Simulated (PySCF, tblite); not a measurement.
# C6H12O2: Lewis adducts, NMR shifts

Wanted: Lewis adducts, NMR shifts for C6H12O2 (`CC(C)(C)CC(=O)O`).

Programs: tblite 0.8.0 and PySCF 2.14.0, with routines of our own; each step states its level. All values are computed. Atoms count from 0.

### 1 The system as given

20 atoms, charge 0, multiplicity 1; geometry from: start built from the parent or by distance geometry.

### 2 Optimising the geometry with GFN2-xTB

The job: settings as JSON, then the geometry in Å.

```
{"job": {"kind": "relax", "xc": "GFN2-xTB", "basis": "xTB"}, "charge": 0, "multiplicity": 1}
C     -1.876900    -0.170400    -0.588900
C     -0.514000    -0.020300     0.044600
C     -0.554700     1.065300     1.141300
C     -0.146700    -1.352000     0.714700
C      0.509500     0.327700    -1.026200
C      1.919400     0.489500    -0.564600
O      2.417400     1.497200    -0.067100
O      2.677500    -0.615800    -0.709600
H     -2.648400    -0.426500     0.158000
H     -2.206800     0.769400    -1.059600
H     -1.904400    -0.953700    -1.354700
H     -1.367800     0.854600     1.870800
H      0.357900     1.162700     1.707400
H     -0.783300     2.046000     0.679400
H     -0.066500    -2.151400    -0.006200
H      0.799800    -1.304200     1.297300
H     -0.910200    -1.658000     1.462300
H      0.500700    -0.438000    -1.835400
H      0.231900     1.278300    -1.521300
H      3.555100    -0.378800    -0.348300
```

Started as:

```sh
> OMP_NUM_THREADS=1 python redox_run.py task.json out
```

This one command runs all jobs of the session in turn.

What it wrote:

```text
step      E/eV     max force
  0    -737.87186    1.886
  1    -737.96667    2.368
  2    -737.99913    0.719
  3    -738.00953    0.269
  4    -738.01769    0.278
  5    -738.02890    0.446
  6    -738.03488    0.300
  7    -738.03734    0.101
  8    -738.03855    0.116
  9    -738.03958    0.137
 10    -738.04036    0.083
 11    -738.04101    0.063
 12    -738.04170    0.088
 13    -738.04250    0.128
 14    -738.04326    0.106
 15    -738.04379    0.049
 16    -738.04417    0.053
 17    -738.04450    0.067
 18    -738.04482    0.056
 19    -738.04511    0.041
 20    -738.04538    0.036
 21    -738.04573    0.061
 22    -738.04617    0.075
 23    -738.04663    0.057
 24    -738.04698    0.037
 25    -738.04724    0.039
 26    -738.04752    0.050
 27    -738.04785    0.051
 28    -738.04818    0.041
 29    -738.04843    0.032
 30    -738.04861    0.033
 31    -738.04877    0.032
 32    -738.04898    0.039
 33    -738.04925    0.044
 34    -738.04957    0.062
 35    -738.04991    0.069
 36    -738.05024    0.052
 37    -738.05055    0.042
 38    -738.05083    0.041
 39    -738.05108    0.040
 40    -738.05131    0.039
 41    -738.05155    0.040
 42    -738.05184    0.051
 43    -738.05225    0.059
 44    -738.05276    0.083
 45    -738.05326    0.072
 46    -738.05372    0.087
 47    -738.05418    0.065
 48    -738.05465    0.070
 49    -738.05525    0.110
 50    -738.05615    0.126
 51    -738.05716    0.102
 52    -738.05810    0.059
 53    -738.05873    0.047
 54    -738.05904    0.089
 55    -738.05924    0.067
 56    -738.05952    0.035
 57    -738.05979    0.031
 58    -738.05999    0.033
 59    -738.06022    0.033
 60    -738.06043    0.035
 61    -738.06064    0.042
 62    -738.06086    0.044
 63    -738.06113    0.039
 64    -738.06142    0.038
 65    -738.06173    0.050
 66    -738.06202    0.059
 67    -738.06225    0.052
 68    -738.06244    0.036
 69    -738.06258    0.034
 70    -738.06269    0.032
 71    -738.06278    0.024
 72    -738.06287    0.022
 73    -738.06295    0.020
 74    -738.06305    0.038
 75    -738.06316    0.052
 76    -738.06329    0.050
 77    -738.06344    0.039
 78    -738.06360    0.034
 79    -738.06375    0.068
 80    -738.06391    0.041
 81    -738.06407    0.030
 82    -738.06415    0.015
 83    -738.06419    0.014
 84    -738.06421    0.010
```

Hardware: 1 thread of Arm Neoverse V1, shared host.

The steps of the relaxation: (not every step is listed)

```
step  energy from step 0 (eV)  largest force (eV/Å)
   0                   0.0000                1.8864
   1                  -0.0948                2.3684
   2                  -0.1273                0.7186
   3                  -0.1377                0.2694
   4                  -0.1458                0.2780
   5                  -0.1570                0.4464
   6                  -0.1630                0.2999
   7                  -0.1655                0.1013
   8                  -0.1667                0.1156
  15                  -0.1719                0.0486
  22                  -0.1743                0.0754
  29                  -0.1766                0.0320
  36                  -0.1784                0.0525
  43                  -0.1804                0.0591
  50                  -0.1843                0.1262
  57                  -0.1879                0.0312
  64                  -0.1896                0.0382
  71                  -0.1909                0.0243
  78                  -0.1917                0.0340
  79                  -0.1919                0.0685
  80                  -0.1920                0.0406
  81                  -0.1922                0.0299
  82                  -0.1923                0.0152
  83                  -0.1923                0.0141
  84                  -0.1924                0.0102
```

Close pairs (by a distance rule), those that changed most:

```
  bond  before (Å)  after (Å)  change (Å)
 C5–O6       1.229      1.202      -0.027
 C1–C4       1.522      1.547      +0.025
C2–H11       1.113      1.088      -0.025
C3–H15       1.112      1.088      -0.025
C4–H17       1.114      1.090      -0.024
C3–H16       1.112      1.088      -0.024
C2–H13       1.108      1.088      -0.020
 C0–C1       1.510      1.530      +0.020
```

The end geometry stands in the next job.

### 3 Vibrational analysis with GFN2-xTB

The job: settings as JSON, then the geometry in Å.

```
{"job": {"kind": "ir", "xc": "GFN2-xTB", "basis": "xTB"}, "charge": 0, "multiplicity": 1}
C     -1.874656    -0.206719    -0.611233
C     -0.524583     0.004915     0.077343
C     -0.642935     1.128139     1.107053
C     -0.093751    -1.291137     0.766675
C      0.513846     0.389717    -1.002948
C      1.919697     0.389537    -0.467572
O      2.388017     1.180254     0.307859
O      2.637639    -0.630644    -0.960758
H     -2.641616    -0.425756     0.127832
H     -2.171703     0.685796    -1.157055
H     -1.826779    -1.038432    -1.310565
H     -1.298303     0.827251     1.921244
H      0.332441     1.372377     1.518854
H     -1.054170     2.024702     0.648398
H      0.107479    -2.069434     0.033648
H      0.806456    -1.130373     1.355707
H     -0.877783    -1.641019     1.434375
H      0.466916    -0.319156    -1.829677
H      0.286447     1.392098    -1.368647
H      3.537043    -0.620758    -0.596605
```

What it wrote:

```text
mode    cm-1     km/mol
  1      45.8      3.34
  2      82.4      0.71
  3     162.1      0.98
  4     200.7      0.08
  5     242.5      0.06
  6     247.6      0.07
  7     294.0      0.55
  8     301.9      0.65
  9     380.4      1.85
 10     401.7      0.17
 11     418.8      1.27
 12     444.0      2.53
 13     559.3     43.58
 14     630.3     85.51
 15     705.4    132.07
 16     804.2      5.44
 17     910.0      2.93
 18     922.7      3.01
 19     963.5      0.28
 20     967.4      0.94
 21     968.6      1.60
 22     976.5      0.72
 23    1041.8     10.04
 24    1045.3     29.29
 25    1096.9    123.65
 26    1165.0    146.74
 27    1208.8     35.49
 28    1243.6    111.16
 29    1255.9     36.81
 30    1286.3     13.91
 31    1312.7     83.57
 32    1408.5      6.55
 33    1411.6      8.05
 34    1430.2      2.63
 35    1444.5      2.52
 36    1490.0      0.19
 37    1493.9      0.55
 38    1494.8      0.29
 39    1505.2      3.06
 40    1509.1      3.65
 41    1512.5      4.79
 42    1788.3    431.83
 43    2990.6     10.32
 44    3005.2     12.74
 45    3028.0      3.01
 46    3031.2     18.78
 47    3032.4     15.23
 48    3033.7     23.26
 49    3036.4     45.79
 50    3038.2     63.99
 51    3041.7     57.35
 52    3044.0     53.05
 53    3058.3     15.66
 54    3444.4     24.86
ZPE 451.943  H(298)-E 479.812  G(298)-E 363.792 kJ/mol  S 389.13 J/(mol K)
```

Hardware: 1 thread of Arm Neoverse V1, shared host.

Which atoms move in the most intense modes:

```
cm⁻¹  km/mol                                atoms
 630    85.5  H19 53 %, O7 10 %, O6 10 %, C5 10 %
 705   132.1           C5 39 %, H19 27 %, O7 12 %
1097   123.7          H17 23 %, H18 17 %, O7 14 %
1165   146.7          H19 35 %, H18 19 %, O7 17 %
1244   111.2           C5 34 %, C1 23 %, H19 11 %
1313    83.6           H17 35 %, C1 20 %, C4 18 %
1788   431.8                     C5 63 %, O6 34 %
3038    64.0         H11 42 %, H10 27 %, H13 11 %
```

### 4 Relaxing the molecule at PBE0-D3(BJ)/ma-def2-SVP

Settings changed since step 3:

```diff
@@ -1,2 +1,2 @@
-{"job": {"kind": "ir", "xc": "GFN2-xTB", "basis": "xTB"}, "charge": 0, "multiplicity": 1}
+{"job": {"xc": "PBE0", "basis": "ma-def2-SVP", "d3": "d3bj", "grid": 1, "kind": "geom"}, "charge": 0, "multiplicity": 1}
 C     -1.874656    -0.206719    -0.611233
```

What it wrote:

```text
step   0  E = -385.64419284  max force = 0.011047
step   1  E = -385.64612634  max force = 0.001899
step   2  E = -385.64621238  max force = 0.000453
step   3  E = -385.64623632  max force = 0.000705
step   4  E = -385.64625055  max force = 0.000345
optimisation converged
```

Run time: 92 s. Hardware: 1 thread of Arm Neoverse V1, shared host; peak memory 0.9 GiB.

Step by step:

```
step  energy from step 0 (eV)  largest force component (eV/Å)
   0                   0.0000                          0.5681
   1                  -0.0526                          0.0977
   2                  -0.0550                          0.0233
   3                  -0.0556                          0.0363
   4                  -0.0560                          0.0177
```

Distances of close pairs at the start and the end, largest changes first:

```
  bond  before (Å)  after (Å)  change (Å)
 C0–H9       1.088      1.101      +0.014
C0–H10       1.088      1.102      +0.014
 C0–H8       1.087      1.101      +0.014
C2–H13       1.088      1.101      +0.014
C2–H11       1.088      1.101      +0.014
C3–H15       1.088      1.101      +0.014
C3–H14       1.088      1.101      +0.013
C3–H16       1.088      1.101      +0.013
```

The end geometry stands in the next job.

```
                         at the end point                value
  point group (found at 0.08 Å tolerance)                   C1
rotational constants (GHz, main isotopes)  3.253, 1.387, 1.256
                        dipole moment (D)                 1.63
```

### 5 Single point (C₆H₁₂O₂): wB97X-D3(BJ)/ma-def2-SVP

Geometry: PBE0-D3(BJ)/ma-def2-SVP.

The job: settings as JSON, then the geometry in Å.

```
{"job": {"kind": "sp", "xc": "wB97X", "basis": "ma-def2-SVP", "d3": "d3bj", "grid": 2}, "charge": 0, "multiplicity": 1}
C     -1.854475    -0.272797    -0.625547
C     -0.517259    -0.037205     0.081595
C     -0.689838     1.052689     1.141925
C     -0.052880    -1.337925     0.742214
C      0.504220     0.404349    -0.995275
C      1.912457     0.525014    -0.483530
O      2.313756     1.375748     0.271219
O      2.717735    -0.444048    -0.949298
H     -2.631721    -0.553768     0.102175
H     -2.196307     0.635834    -1.145943
H     -1.780451    -1.082488    -1.368702
H     -1.424205     0.733587     1.898057
H      0.257285     1.278867     1.651319
H     -1.055587     1.988629     0.690820
H      0.106331    -2.133994    -0.002059
H      0.889485    -1.198375     1.294866
H     -0.805762    -1.693632     1.462411
H      0.488650    -0.309536    -1.830856
H      0.212132     1.393508    -1.380854
H      3.594365    -0.293592    -0.563695
```

What it wrote:

```text
coarse grid: 16128 points
cycle   1  E = -386.0056866282  dE =  1.263e+00  |g| = 8.987e-01  |ddm| = 6.279e+00
cycle   2  E = -385.9550012113  dE =  5.069e-02  |g| = 1.117e+00  |ddm| = 2.934e+00
cycle   3  E = -386.1724596601  dE = -2.175e-01  |g| = 1.212e-01  |ddm| = 1.680e+00
cycle   4  E = -386.1747562886  dE = -2.297e-03  |g| = 6.212e-02  |ddm| = 2.043e-01
cycle   5  E = -386.1754895919  dE = -7.333e-04  |g| = 9.973e-03  |ddm| = 1.122e-01
cycle   6  E = -386.1755176774  dE = -2.809e-05  |g| = 3.076e-03  |ddm| = 4.015e-02
cycle   7  E = -386.1755211469  dE = -3.469e-06  |g| = 9.921e-04  |ddm| = 9.892e-03
final grid: 154128 points
cycle   8  E = -386.2413060269  dE = -3.450e-05  |g| = 6.681e-03  |ddm| = 7.263e-02
cycle   9  E = -386.2413051618  dE =  8.651e-07  |g| = 7.442e-03  |ddm| = 2.321e-02
cycle  10  E = -386.2413149585  dE = -9.797e-06  |g| = 6.658e-04  |ddm| = 9.179e-03
cycle  11  E = -386.2413150338  dE = -7.530e-08  |g| = 3.568e-04  |ddm| = 1.288e-03
cycle  12  E = -386.2413150588  dE = -2.502e-08  |g| = 8.383e-05  |ddm| = 8.144e-04
cycle  13  E = -386.2413150606  dE = -1.814e-09  |g| = 1.666e-05  |ddm| = 1.753e-04
converged SCF energy = -386.2413150606
```

It took 15 s on 1 thread of Arm Neoverse V1, shared host; peak memory 0.98 GiB.

### 6 Geometry optimisation with GFN2-xTB

This step treats C₆H₁₃O₂−, `CC(C)(C)C[C@H]([O-])O`.

The job: settings as JSON, then the geometry in Å.

```
{"job": {"kind": "relax", "xc": "GFN2-xTB", "basis": "xTB"}, "charge": -1, "multiplicity": 1}
C     -1.838200    -0.278900    -0.630800
C     -0.528000    -0.028600     0.058600
C     -0.672400     1.045100     1.145100
C     -0.055400    -1.323300     0.721600
C      0.501000     0.400500    -0.983900
C      1.901500     0.523300    -0.492300
O      2.314200     1.381600     0.260200
O      2.729200    -0.435000    -0.944300
H     -2.622700    -0.560600     0.100900
H     -2.205700     0.633200    -1.140600
H     -1.787400    -1.086500    -1.375600
H     -1.432700     0.726900     1.897900
H      0.246100     1.281200     1.667900
H     -1.048200     1.986700     0.681900
H      0.098900    -2.117100    -0.001600
H      0.883100    -1.196500     1.315900
H     -0.804600    -1.687500     1.465400
H      0.485100    -0.321000    -1.834300
H      0.210000     1.399400    -1.372500
H      3.603700    -0.290700    -0.554800
H      1.915100     0.043100     0.507000
```

What it wrote:

```text
step      E/eV     max force
  0    -751.26964   17.911
  1    -754.24224    6.458
  2    -755.09224    3.133
  3    -755.64417    1.761
  4    -755.75996    1.185
  5    -755.86604    0.969
  6    -755.95572    0.728
  7    -755.99264    0.638
  8    -756.05093    0.819
  9    -756.10396    0.844
 10    -756.16335    0.733
 11    -756.19495    0.434
 12    -756.21043    0.224
 13    -756.21687    0.202
 14    -756.22283    0.210
 15    -756.23021    0.244
 16    -756.23781    0.247
 17    -756.24517    0.208
 18    -756.25263    0.170
 19    -756.26070    0.256
 20    -756.26921    0.256
 21    -756.27789    0.205
 22    -756.28633    0.194
 23    -756.29426    0.202
 24    -756.30133    0.254
 25    -756.30272    0.575
 26    -756.30699    0.602
 27    -756.31300    0.127
 28    -756.31558    0.104
 29    -756.32099    0.378
 30    -756.32296    0.081
 31    -756.32463    0.088
 32    -756.32797    0.264
 33    -756.33030    0.093
 34    -756.33158    0.082
 35    -756.33268    0.079
 36    -756.33367    0.078
 37    -756.33467    0.081
 38    -756.33567    0.081
 39    -756.33664    0.114
 40    -756.33768    0.093
 41    -756.33871    0.102
 42    -756.33981    0.073
 43    -756.34053    0.046
 44    -756.34109    0.047
 45    -756.34159    0.056
 46    -756.34207    0.052
 47    -756.34246    0.085
 48    -756.34286    0.071
 49    -756.34332    0.082
 50    -756.34386    0.083
 51    -756.34452    0.092
 52    -756.34538    0.084
 53    -756.34645    0.102
 54    -756.34746    0.106
 55    -756.34631    0.396
 56    -756.34843    0.053
 57    -756.34871    0.051
 58    -756.34929    0.044
 59    -756.34951    0.048
 60    -756.34993    0.037
 61    -756.35013    0.043
 62    -756.35043    0.047
 63    -756.35073    0.049
 64    -756.35119    0.049
 65    -756.35194    0.072
 66    -756.35338    0.115
 67    -756.35578    0.183
 68    -756.35879    0.175
 69    -756.35919    0.339
 70    -756.36267    0.255
 71    -756.36515    0.251
 72    -756.36744    0.164
 73    -756.37116    0.288
 74    -756.37447    0.132
 75    -756.37833    0.167
 76    -756.38114    0.114
 77    -756.38299    0.103
 78    -756.38525    0.117
 79    -756.38694    0.108
 80    -756.38889    0.109
 81    -756.39081    0.136
 82    -756.39422    0.130
 83    -756.39638    0.162
 84    -756.39815    0.148
 85    -756.39944    0.172
 86    -756.40145    0.129
 87    -756.40496    0.210
 88    -756.40760    0.265
 89    -756.40952    0.135
 90    -756.41094    0.094
 91    -756.41217    0.107
 92    -756.41341    0.093
 93    -756.41528    0.081
 94    -756.41650    0.076
 95    -756.41746    0.075
 96    -756.41851    0.109
 97    -756.42000    0.156
 98    -756.42210    0.144
 99    -756.42285    0.517
100    -756.42658    0.120
101    -756.42881    0.111
102    -756.43260    0.179
103    -756.43482    0.233
104    -756.43899    0.138
105    -756.44119    0.232
106    -756.44318    0.212
107    -756.44567    0.160
108    -756.44808    0.168
109    -756.45121    0.180
110    -756.45573    0.204
111    -756.46100    0.216
112    -756.46580    0.145
113    -756.46767    0.251
114    -756.47174    0.113
115    -756.47374    0.124
116    -756.47670    0.147
117    -756.47806    0.105
118    -756.48047    0.089
119    -756.48126    0.054
120    -756.48182    0.055
121    -756.48218    0.048
122    -756.48250    0.041
123    -756.48281    0.065
124    -756.48315    0.065
125    -756.48369    0.060
126    -756.48432    0.056
127    -756.48500    0.065
128    -756.48565    0.070
129    -756.48631    0.083
130    -756.48701    0.097
131    -756.48770    0.101
132    -756.48824    0.077
133    -756.48860    0.059
134    -756.48885    0.037
135    -756.48905    0.028
136    -756.48922    0.026
137    -756.48940    0.044
138    -756.48963    0.045
139    -756.49001    0.049
140    -756.49046    0.058
141    -756.49095    0.064
142    -756.49139    0.056
143    -756.49175    0.043
144    -756.49201    0.041
145    -756.49222    0.034
146    -756.49238    0.029
147    -756.49251    0.026
148    -756.49261    0.033
149    -756.49270    0.027
150    -756.49279    0.029
151    -756.49288    0.024
152    -756.49298    0.030
153    -756.49309    0.026
154    -756.49318    0.033
155    -756.49326    0.024
156    -756.49333    0.023
157    -756.49338    0.012
158    -756.49341    0.016
159    -756.49342    0.007
```

Hardware: 1 thread of Arm Neoverse V1, shared host.

The steps of the relaxation: (not every step is listed)

```
step  energy from step 0 (eV)  largest force (eV/Å)
   0                   0.0000               17.9110
   1                  -2.9726                6.4581
   2                  -3.8226                3.1329
   3                  -4.3745                1.7612
   4                  -4.4903                1.1845
   5                  -4.5964                0.9690
   6                  -4.6861                0.7279
   7                  -4.7230                0.6377
   8                  -4.7813                0.8188
  22                  -5.0167                0.1945
  36                  -5.0640                0.0775
  50                  -5.0742                0.0828
  64                  -5.0815                0.0490
  78                  -5.1156                0.1170
  92                  -5.1438                0.0932
 106                  -5.1735                0.2116
 120                  -5.2122                0.0554
 134                  -5.2192                0.0370
 148                  -5.2230                0.0325
 154                  -5.2235                0.0333
 155                  -5.2236                0.0244
 156                  -5.2237                0.0228
 157                  -5.2237                0.0120
 158                  -5.2238                0.0159
 159                  -5.2238                0.0071
```

Distances of close pairs at the start and the end, largest changes first:

```
  bond  before (Å)  after (Å)  change (Å)
 C5–O7       1.345      1.501      +0.157
 C4–C5       1.489      1.584      +0.095
 C5–O6       1.214      1.283      +0.069
 C0–C1       1.502      1.537      +0.035
C3–H15       1.118      1.085      -0.033
C5–H20       1.109      1.140      +0.031
C2–H11       1.116      1.091      -0.025
C2–H13       1.115      1.090      -0.025
```

The next job starts from the end point, and lists it.

(Part 1 of 4 ends here.)
